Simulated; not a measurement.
**HgSe: a single-point run**

Wanted: a converged single-point run for HgSe, and a check of what comes out. The structure is shown as the input types it. The cell is built on a prototype (rocksalt) and needn't be the phase found in nature.

Program: an electronic-structure code. Level of theory: density functional or hybrid calculation with the settings of its input, plane waves (as first typed). These are calculated values, not measurements.

8 further runs of the same task are left out: 1 for a known fault of the program, 7 that didn't finish.

### 1 The system as given

Symmetry: Fm-3m, No. 225, cubic system. Conventional cell: a = 5.739 Å, b = 5.739 Å, c = 5.739 Å, α = 90.00°, β = 90.00°, γ = 90.00°. Hg (site symmetry m-3m) is surrounded by 6 Se at 2.87 Å. Se (site symmetry m-3m) has 6 Hg at 2.87 Å as nearest neighbours.

The input asks for a charge of +0.1 e on the cell.

As a file:

```xyz
2
Lattice="0.0000 2.8693 2.8693 2.8693 0.0000 2.8693 2.8693 2.8693 0.0000" Properties=species:S:1:pos:R:3 pbc="T T T"
Hg    0.0000    0.0000    0.0000
Se    2.8693    2.8693    2.8693
```

### 2 The calculation

Contents of input.yaml:

```yaml
crystal:
  lattice:
    - [0.0, 2.8693166983, 2.8693166983]
    - [2.8693166983, 0.0, 2.8693166983]
    - [2.8693166983, 2.8693166983, 0.0]
  atoms:
    - { symbol: Hg, position: [0.0, 0.0, 0.0] }
    - { symbol: Se, position: [0.5, 0.5, 0.5] }
kpoints:
  mp_grid: { grid: [6, 6, 6] }
hamiltonian:
  xc: pbe
scf:
  occupations: { method: fermi_dirac, width: 0.02 }
  n_extra_bands: 4
  max_iter: 90
output:
  forces: true
  stress: true
  eigenvalues: true
total_charge: 0.1
```

Started as:

```console
dft run input.yaml --threads 4 --pin off --max-ram 3686MiB --backend cpu --events-out ev --progress --plain --runs-dir out
```

Q: Will this input give a usable result? If not, why, and what should change?

The run converged and reported no error. That alone doesn't make the input a sound one.

The suspect setting: total_charge is 0.1. The net charge is not the one intended, so the run treats another number of electrons.

To check: delete total_charge (the default then holds).

Of two timed runs behind this (inputs of 2 atoms), the shorter took 1.2 s of wall time and the longer 1.7 s, on 4 threads (processor not recorded). Among them: PBE single point, 1.2 s. The program was a development build.
